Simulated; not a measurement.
# Zn2CdTe3: the cost of one run

Computed with an electronic-structure code (DFT PBE, scalar-relativistic, plane waves, PAW, unless a step's input says otherwise).

## (1) The starting structure

Symmetry: P6_3mc, No. 186, hexagonal system. The conventional cell has a = 4.184 Å, b = 4.184 Å, c = 20.713 Å, α = 90.00°, β = 90.00°, γ = 120.00°. Zn (site symmetry 3m) is surrounded by 4 Te at 2.57 Å. Around Cd (site symmetry 3m) lie 4 Te at 2.57 Å. Te (site symmetry 3m) has 4 Zn at 2.57 Å as nearest neighbours. Te (site symmetry 3m) has 3 Zn at 2.57 Å and 1 Cd at 2.57 Å as nearest neighbours. Te (site symmetry 3m) is surrounded by 3 Cd at 2.57 Å and 1 Zn at 2.57 Å.

Structure file:

```cif
data_structure
_symmetry_space_group_name_H-M 'P6_3mc'
_symmetry_Int_Tables_number 186
_cell_length_a 4.1841
_cell_length_b 4.1841
_cell_length_c 20.7127
_cell_angle_alpha 90.000
_cell_angle_beta 90.000
_cell_angle_gamma 120.000
_cell_volume 314.03
loop_
_atom_site_label
_atom_site_type_symbol
_atom_site_symmetry_multiplicity
_atom_site_Wyckoff_symbol
_atom_site_fract_x
_atom_site_fract_y
_atom_site_fract_z
_atom_site_occupancy
Zn1 Zn 2 b 0.33333 0.66667 0.00035 1
Zn2 Zn 2 b 0.33333 0.66667 0.66701 1
Cd1 Cd 2 b 0.33333 0.66667 0.33368 1
Te1 Te 2 b 0.33333 0.66667 0.12465 1
Te2 Te 2 b 0.33333 0.66667 0.45799 1
Te3 Te 2 b 0.33333 0.66667 0.79132 1
```

The start is an ordering of an alloy on its end members' structure types: elements ordered on the sites of the ZnTe type, Zn/Cd on Zn (P6_3mc, No. 186).

## (2) The guess as it stands, on a coarse mesh

File input.yaml:

```yaml
crystal:
  lattice:
    - [4.18413529, 0.0, 0.0]
    - [-2.09206765, 3.62356746, 0.0]
    - [0.0, 0.0, 20.71266048]
  atoms:
    - { symbol: Zn, position: [0.33333333, 0.66666667, 0.00034501] }
    - { symbol: Zn, position: [0.33333333, 0.66666667, 0.66701168] }
    - { symbol: Zn, position: [0.66666667, 0.33333333, 0.16701168] }
    - { symbol: Zn, position: [0.66666667, 0.33333333, 0.50034501] }
    - { symbol: Cd, position: [0.33333333, 0.66666667, 0.33367835] }
    - { symbol: Cd, position: [0.66666667, 0.33333333, 0.83367835] }
    - { symbol: Te, position: [0.33333333, 0.66666667, 0.12465499] }
    - { symbol: Te, position: [0.33333333, 0.66666667, 0.45798832] }
    - { symbol: Te, position: [0.33333333, 0.66666667, 0.79132166] }
    - { symbol: Te, position: [0.66666667, 0.33333333, 0.29132166] }
    - { symbol: Te, position: [0.66666667, 0.33333333, 0.62465499] }
    - { symbol: Te, position: [0.66666667, 0.33333333, 0.95798832] }
basis:
  ecutwfc: 420
kpoints:
  mp_grid: { grid: [6, 6, 1] }
hamiltonian:
  xc: pbe
scf:
  occupations: { method: gaussian, width: 0.1 }
  lower_state_search: "off"
output:
  forces: true
  stress: true
  eigenvalues: true
```

The run is started by

```sh
$ dft run input.yaml --threads 1 --pin off --max-ram 2560MiB --backend cpu --events-out ev --progress --plain --runs-dir out
```

**Question.** How long does this run take on 1 thread of Arm Neoverse V2, shared host, and how much memory does it need?

About 21 s, with a peak of 0.62 GiB.
